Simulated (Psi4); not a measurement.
# GeH3O (SMILES [O][GeH3]) at UCCSD/def2-TZVP

What is the vertical doublet–quartet gap of GeH3O at UCCSD/def2-TZVP? 

Program for the calculation: Psi4 1.11.

1 further run of the same task is left out (set aside as unsound or not needed).

**1. The structure to begin with**

GeH3O has 5 atoms, charge 0, and is taken as a doublet. SMILES: `[O][GeH3]`. The shape is that of a PBE0-D4/def2-TZVP optimisation.

Bond lengths: O1–Ge2 1.795 Å, Ge2–H3 1.536 Å, Ge2–H4 1.536 Å, Ge2–H5 1.537 Å. Angles: O1–Ge2–H3 109.7°, O1–Ge2–H4 109.7°, O1–Ge2–H5 102.4°, H3–Ge2–H4 111.5°, H3–Ge2–H5 111.6°, H4–Ge2–H5 111.6°.

**2. The energy at UCCSD/def2-TZVP**

File job.dat:

```
memory 2200 mb

molecule mol {
  0 2
  O
  Ge 1 1.794514
  H 2 1.536205 1 109.65341
  H 2 1.536228 3 111.52875 1 121.65505
  H 2 1.537207 3 111.61489 4 125.60154
  units angstrom
  symmetry c1
}

set globals {
  reference       uhf
  puream          true
  e_convergence   1e-09
  d_convergence   1e-08
  scf_type        pk
  num_frozen_docc 10
  maxiter         100
}

e_tot, wfn = energy("ccsd/def2-TZVP", return_wfn=True)
```

Started as:

```bash
psi4 job.dat job.out -n 1
```

job.out:

```text
Psi4 1.11 release

   => Loading Basis Set <=

    Name: DEF2-TZVP
    Role: ORBITAL
    Keyword: BASIS

         ---------------------------------------------------------
                                   SCF
                              UHF Reference
                        1 Threads,   2098 MiB Core
         ---------------------------------------------------------

  ==> Geometry <==

    Molecular point group: c1
    Full point group: C1

    Geometry (in Angstrom), charge = 0, multiplicity = 2:

       Center              X                  Y                   Z               Mass
    ------------   -----------------  -----------------  -----------------  -----------------
         O           -0.001101204129    -0.000602058127    -1.500460382496    15.994914619570
         GE          -0.001101204129    -0.000602058127     0.294053617504    73.921177761000
         H           -0.001101204129    -1.447314425282     0.810724817346     1.007825032230
         H           -1.217542265175     0.782540743685     0.810730465210     1.007825032230
         H            1.316890654082     0.718488078883     0.623920556426     1.007825032230

  Running in c1 symmetry.

  Rotational constants: A =      2.59764  B =      0.35596  C =      0.35586 [cm^-1]
  Rotational constants: A =  77875.28514  B =  10671.27394  C =  10668.37310 [MHz]
  Nuclear repulsion =  113.909896385296889

  Charge       = 0
  Multiplicity = 2
  Electrons    = 43
  Nalpha       = 22
  Nbeta        = 21

  ==> Algorithm <==

  SCF Algorithm Type is PK.
  DIIS enabled.
  MOM disabled.
  Fractional occupation disabled.
  Guess Type is SAD.
  Energy threshold   = 1.00e-09
  Density threshold  = 1.00e-08
  Integral threshold = 1.00e-12

  ==> Primary Basis <==

  Basis Set: DEF2-TZVP
    Blend: DEF2-TZVP
    Number of shells: 39
    Number of basis functions: 97
    Number of Cartesian functions: 109
    Spherical Harmonics?: true
    Max angular momentum: 3

  ==> Integral Setup <==

  Using in-core PK algorithm.
   Calculation information:
      Number of atoms:                   5
      Number of AO shells:              39
      Number of primitives:             76
      Number of atomic orbitals:       109
      Number of basis functions:        97

      Integral cutoff                 1.00e-12
      Number of threads:                 1

  Performing in-core PK
  Using 22595762 doubles for integral storage.
  We computed 292312 shell quartets total.
  Whereas there are 304590 unique shell quartets.

  ==> DiskJK: Disk-Based J/K Matrices <==

    J tasked:                  Yes
    K tasked:                  Yes
    wK tasked:                  No
    Memory [MiB]:             1573
    Schwarz Cutoff:          1E-12

  Minimum eigenvalue in the overlap matrix is 5.5870525553E-03.
  Reciprocal condition number of the overlap matrix is 1.1728691971E-03.
    Using symmetric orthogonalization.

  ==> Pre-Iterations <==

  SCF Guess: Superposition of Atomic Densities via on-the-fly atomic UHF (no occupation information).

   -------------------------
    Irrep   Nso     Nmo
   -------------------------
     A         97      97
   -------------------------
    Total      97      97
   -------------------------

  ==> Iterations <==

                        Total Energy        Delta E     RMS |[F,P]|

   @UHF iter SAD: -2147.45842795446333   -2.14746e+03   0.00000e+00
   @UHF iter   1: -2150.68963330735096   -3.23121e+00   2.79463e-02 ADIIS/DIIS
   @UHF iter   2: -2151.19949136567220   -5.09858e-01   2.53421e-02 ADIIS/DIIS
   @UHF iter   3: -2151.95375367290217   -7.54262e-01   1.84296e-03 ADIIS/DIIS
   @UHF iter   4: -2151.96514544611955   -1.13918e-02   4.15263e-04 ADIIS/DIIS
   @UHF iter   5: -2151.96640408325675   -1.25864e-03   1.59630e-04 ADIIS/DIIS
   @UHF iter   6: -2151.96667845369484   -2.74370e-04   6.08113e-05 DIIS
   @UHF iter   7: -2151.96673854510118   -6.00914e-05   2.37709e-05 DIIS
   @UHF iter   8: -2151.96674955375147   -1.10087e-05   1.04475e-05 DIIS
   @UHF iter   9: -2151.96675211562342   -2.56187e-06   3.87092e-06 DIIS
   @UHF iter  10: -2151.96675251846909   -4.02846e-07   1.66227e-06 DIIS
   @UHF iter  11: -2151.96675260674647   -8.82774e-08   1.08277e-06 DIIS
   @UHF iter  12: -2151.96675265982412   -5.30777e-08   7.83789e-07 DIIS
   @UHF iter  13: -2151.96675271193180   -5.21077e-08   3.34460e-07 DIIS
   @UHF iter  14: -2151.96675271995582   -8.02402e-09   1.06714e-07 DIIS
   @UHF iter  15: -2151.96675272038556   -4.29736e-10   3.82934e-08 DIIS
   @UHF iter  16: -2151.96675272042785   -4.22915e-11   1.96268e-08 DIIS
   @UHF iter  17: -2151.96675272043785   -1.00044e-11   1.24604e-08 DIIS
   @UHF iter  18: -2151.96675272044331   -5.45697e-12   1.05116e-08 DIIS
   @UHF iter  19: -2151.96675272044877   -5.45697e-12   1.02814e-08 DIIS
   @UHF iter  20: -2151.96675272045195   -3.18323e-12   1.02236e-08 DIIS
   @UHF iter  21: -2151.96675272046696   -1.50067e-11   1.00738e-08 DIIS
   @UHF iter  22: -2151.96675272056564   -9.86802e-11   9.09306e-09 DIIS
  Energy and wave function converged.

  ==> Post-Iterations <==

   @Spin Contamination Metric:   8.458436975E-03
   @S^2 Expected:                7.500000000E-01
   @S^2 Observed:                7.584584370E-01
   @S   Expected:                5.000000000E-01
   @S   Observed:                5.000000000E-01

    Orbital Energies [Eh]
    ---------------------

    Alpha Occupied:

       1A   -405.257430     2A    -52.164649     3A    -46.252634
       4A    -46.252179     5A    -46.252104     6A    -20.607698
       7A     -7.210204     8A     -5.186884     9A     -5.185858
      10A     -5.185500    11A     -1.667668    12A     -1.661813
      13A     -1.660958    14A     -1.657198    15A     -1.656770
      16A     -1.332229    17A     -0.741289    18A     -0.646136
      19A     -0.562800    20A     -0.554461    21A     -0.487400
      22A     -0.472542

    Alpha Virtual:

      23A      0.114810    24A      0.150467    25A      0.170385
      26A      0.178875    27A      0.288015    28A      0.288838
      29A      0.318551    30A      0.336041    31A      0.339993
[... 21 lines of this table left out ...]
      95A      7.010859    96A      7.373036    97A     44.898202

    Beta Occupied:

       1A   -405.257698     2A    -52.164609     3A    -46.252615
       4A    -46.252189     5A    -46.252134     6A    -20.568487
       7A     -7.210516     8A     -5.187376     9A     -5.185923
      10A     -5.185540    11A     -1.666416    12A     -1.661292
      13A     -1.659988    14A     -1.657248    15A     -1.656391
      16A     -1.171463    17A     -0.730589    18A     -0.533569
      19A     -0.514834    20A     -0.493840    21A     -0.453474

    Beta Virtual:

      22A      0.076170    23A      0.119152    24A      0.154599
      25A      0.179300    26A      0.192892    27A      0.288835
      28A      0.288977    29A      0.324744    30A      0.341766
[... 21 lines of this table left out ...]
      94A      7.032009    95A      7.037799    96A      7.406818
      97A     44.921065

    Final Occupation by Irrep:
              A
    DOCC [    21 ]
    SOCC [     1 ]
    NA   [    22 ]
    NB   [    21 ]

  @UHF Final Energy: -2151.96675272056564

   => Energetics <=

    Nuclear Repulsion Energy =            113.9098963852968893
    One-Electron Energy =               -3227.3807027001967072
    Two-Electron Energy =                 961.5040535943339819
    Total Energy =                      -2151.9667527205656370

  UHF NO Occupations:
  HONO-2 :   20  A 1.9990128
  HONO-1 :   21  A 1.9979147
  HONO-0 :   22  A 1.0000000
  LUNO+0 :   23  A 0.0020853
  LUNO+1 :   24  A 0.0009872
  LUNO+2 :   25  A 0.0006909
  LUNO+3 :   26  A 0.0004503

Computation Completed

Properties will be evaluated at   0.000000,   0.000000,   0.000000 [a0]

Properties computed using the SCF density matrix

 Multipole Moments:

 ------------------------------------------------------------------------------------
     Multipole            Electronic (a.u.)      Nuclear  (a.u.)        Total (a.u.)
 ------------------------------------------------------------------------------------

 L = 1.  Multiply by 2.5417464519 to convert [e a0] to [Debye]
 Dipole X            :         -0.1385682            0.1024213           -0.0361469
 Dipole Y            :         -0.0757555            0.0559965           -0.0197590
 Dipole Z            :          1.4866282           -0.6587424            0.8278859
 Magnitude           :                                                    0.8289101

 ------------------------------------------------------------------------------------

	total time  =          4 seconds =       0.07 minutes
 MINTS: Wrapper to libmints.

   Calculation information:
      Number of threads:                 1
      Number of atoms:                   5
      Number of AO shells:              39
      Number of SO shells:              39
      Number of primitives:             76
      Number of atomic orbitals:       109
      Number of basis functions:        97

      Number of irreps:                  1
      Integral cutoff                 1.00e-12
      Number of functions per irrep: [  97 ]

 OEINTS: Overlap, kinetic, potential, dipole, and quadrupole integrals
         stored in file 35.

      Computing two-electron integrals...done
      Computed 6252565 non-zero two-electron integrals.
        Stored in file 33.

	Wfn Parameters:
	--------------------
	Wavefunction         = CCSD
	Number of irreps     = 1
	Number of MOs        = 97
	Number of active MOs = 87
	AO-Basis             = NONE
	Semicanonical        = false
	Reference            = UHF
	Print Level          = 1

	IRREP	# MOs	# FZDC	# DOCC	# SOCC	# VIRT	# FZVR
	-----	-----	------	------	------	------	------
	 A	   97	    10	    11	    1	    75	    0
	Transforming integrals...
	IWL integrals will be deleted.
	(OO|OO)...
	Presorting SO-basis two-electron integrals.
	Sorting File: SO Ints (nn|nn) nbuckets = 1
	Constructing frozen core operators
	Starting AA/AB first half-transformation.
	Sorting AA/AB half-transformed integrals.
	Starting BB first half-transformation.
	Sorting BB half-transformed integrals.
	First half integral transformation complete.
	Starting AA second half-transformation.
	Starting AB second half-transformation.
	Starting BB second half-transformation.
	Two-electron integral transformation complete.
	(OO|OV)...
	Starting AA second half-transformation.
	Starting AB second half-transformation.
	Starting BB second half-transformation.
	Two-electron integral transformation complete.
	(OO|VV)...
	Starting AA second half-transformation.
	Starting AB second half-transformation.
	Starting BB second half-transformation.
	Two-electron integral transformation complete.
	(OV|OO)...
	Starting AA/AB first half-transformation.
	Sorting AA/AB half-transformed integrals.
	Starting BB first half-transformation.
	Sorting BB half-transformed integrals.
	First half integral transformation complete.
	Starting AA second half-transformation.
	Starting AB second half-transformation.
	Starting BB second half-transformation.
	Two-electron integral transformation complete.
	(OV|OV)...
	Starting AA second half-transformation.
	Starting AB second half-transformation.
	Starting BB second half-transformation.
	Two-electron integral transformation complete.
	(OV|VV)...
	Starting AA second half-transformation.
	Starting AB second half-transformation.
	Starting BB second half-transformation.
	Two-electron integral transformation complete.
	(VV|OO)...
	Starting AA/AB first half-transformation.
	Sorting AA/AB half-transformed integrals.
	Starting BB first half-transformation.
	Sorting BB half-transformed integrals.
	First half integral transformation complete.
	Starting AA second half-transformation.
	Starting AB second half-transformation.
	Starting BB second half-transformation.
	Two-electron integral transformation complete.
	(VV|OV)...
	Starting AA second half-transformation.
	Starting AB second half-transformation.
	Starting BB second half-transformation.
	Two-electron integral transformation complete.
	(VV|VV)...
	Starting AA second half-transformation.
	Starting AB second half-transformation.
	Starting BB second half-transformation.
	Two-electron integral transformation complete.
	Frozen core energy     =  -2110.05277083757028

	Size of irrep 0 of <AB|CD> integrals:      7.701 (MW) /     61.605 (MB)
	Total:                                     7.701 (MW) /     61.605 (MB)

	Size of irrep 0 of <ab|cd> integrals:      8.123 (MW) /     64.980 (MB)
	Total:                                     8.123 (MW) /     64.980 (MB)

	Size of irrep 0 of <Ab|Cd> integrals:     32.490 (MW) /    259.920 (MB)
	Total:                                    32.490 (MW) /    259.920 (MB)

	Size of irrep 0 of <IA|BC> integrals:      5.062 (MW) /     40.500 (MB)
	Total:                                     5.062 (MW) /     40.500 (MB)

	Size of irrep 0 of <ia|bc> integrals:      4.829 (MW) /     38.630 (MB)
	Total:                                     4.829 (MW) /     38.630 (MB)

	Size of irrep 0 of <Ia|Bc> integrals:      5.198 (MW) /     41.587 (MB)
	Total:                                     5.198 (MW) /     41.587 (MB)

	Size of irrep 0 of <iA|bC> integrals:      4.702 (MW) /     37.620 (MB)
	Total:                                     4.702 (MW) /     37.620 (MB)

	Size of irrep 0 of tIjAb amplitudes:       0.752 (MW) /      6.019 (MB)
	Total:                                     0.752 (MW) /      6.019 (MB)

	Nuclear Rep. energy          =    113.90989638529689
	SCF energy                   =  -2151.96675272056564
	One-electron energy          =   -286.34738805294427
	Two-electron (AA) energy     =     31.43672060493389
	Two-electron (BB) energy     =     27.45713151178536
	Two-electron (AB) energy     =     71.62965766772936
	Two-electron energy          =    130.52350978444861
	Reference energy             =  -2151.96675272076891

	total time  =         13 seconds =       0.22 minutes
            **************************
            *                        *
            *        CCENERGY        *
            *                        *
            **************************

    Nuclear Rep. energy (wfn)     =  113.909896385296889
    SCF energy          (wfn)     = -2151.966752720565637
    Reference energy    (file100) = -2151.966752720768909

    Input parameters:
    -----------------
    Wave function   =     CCSD
    Reference wfn   =     UHF
    Brueckner       =     No
    Memory (Mbytes) =     2200.0
    Maxiter         =    100
    R_Convergence   =     1.0e-07
    E_Convergence   =     1.0e-09
    Restart         =     Yes
    DIIS            =     Yes
    AO Basis        =     NONE
    ABCD            =     NEW
    Cache Level     =     2
    Cache Type      =     LRU
    Print Level     =     1
    Num. of threads =     1
    # Amps to Print =     10
    Print MP2 Amps? =     No
    Analyze T2 Amps =     No
    Print Pair Ener =     No
    Local CC        =     No
    SCS-MP2         =     False
    SCSN-MP2        =     False
    SCS-CCSD        =     False

MP2 correlation energy -0.4389907200673032
                Solving CC Amplitude Equations
                ------------------------------
  Iter             Energy              RMS        T1Diag      D1Diag    New D1Diag    D2Diag
  ----     ---------------------    ---------   ----------  ----------  ----------   --------
     0        -0.438990720067303    0.000e+00    0.000000    0.000000    0.000000    0.000000
     1        -0.448029299481476    8.613e-02    0.014080    0.000000    0.000000    0.000000
     2        -0.462911126976839    2.679e-02    0.015434    0.000000    0.000000    0.000000
[... 19 lines of this table left out ...]
    22        -0.465726592240061    6.321e-08    0.022056    0.000000    0.000000    0.000000

    Iterations converged.

    Largest TIA Amplitudes:
              9   0         0.0224624027
              8   3        -0.0209852480
              6   1         0.0178640815
              7   2         0.0165036797
              7   7         0.0139494193
              8   8        -0.0132069861
             10   2        -0.0110994584
              9   9         0.0104108585
              6   9         0.0091589717
              9   6        -0.0080018526

    Largest Tia Amplitudes:
              9   0         0.0634730061
              7   3        -0.0205784419
              8   1         0.0191385247
              6   2         0.0165054139
              9  12         0.0112561341
              9  19        -0.0109400978
              9   9         0.0103114646
              7   8        -0.0097337595
              8   0        -0.0086074312
              9   4         0.0083688731

    Largest TIJAB Amplitudes:
      8   7  33  32         0.0136448736
     11  10   3   2        -0.0104306499
     11   9   8   0         0.0103988793
     10   9   7   0        -0.0099851250
     11  10   5   2         0.0091182982
     11  10   4   3         0.0086789082
      9   8  18  16        -0.0085103043
      8   7  18  17        -0.0084282185
      9   7  17  16        -0.0081372328
     10   8   3   2        -0.0080504906

    Largest Tijab Amplitudes:
      9   8   1   0        -0.0167825465
     10   9   8   0        -0.0118971326
      9   7   3   0         0.0118199919
     10   9   4   3         0.0106091574
     10   8   8   1         0.0104620089
      9   8   2   0        -0.0100752853
      9   8  10   0        -0.0089471978
     10   8  10   8        -0.0081065052
      9   7   6   3         0.0079424866
     10   5  34   0         0.0074753681

    Largest TIjAb Amplitudes:
     10   9   2   0         0.0250892377
     10   9   4   6        -0.0217201487
     11  10   3   3        -0.0212906604
      7   5  32   0        -0.0195248616
      9   8   9  10        -0.0192245697
      9   8   0   1        -0.0191997042
     10   9   2   4        -0.0185627365
     11  10   1   2        -0.0175485931
      8   7  18  18        -0.0173938733
      8   5  33   0         0.0172592655

    SCF energy       (wfn)                    = -2151.966752720565637
    Reference energy (file100)                = -2151.966752720768909

    Opposite-spin MP2 correlation energy      =   -0.325614231903703
    Same-spin MP2 correlation energy          =   -0.113376488163600
    Singles MP2 correlation energy            =   -0.000000000000000
    MP2 correlation energy                    =   -0.438990720067303
      * MP2 total energy                      = -2152.405743440836432

    Opposite-spin CCSD correlation energy     =   -0.358429519395405
    Same-spin CCSD correlation energy         =   -0.107297072844656
    Singles CCSD correlation energy           =   -0.000000000000000
    CCSD correlation energy                   =   -0.465726592240061
      * CCSD total energy                     = -2152.432479313009026

    Psi4 run time: 0:01:47.59
```

It took 1.8 min on 1 thread of Intel Xeon Platinum 8259CL at 2.50GHz (Skylake/Cascade Lake), shared host; peak memory 0.73 GiB.

[end of part 1 of 2]
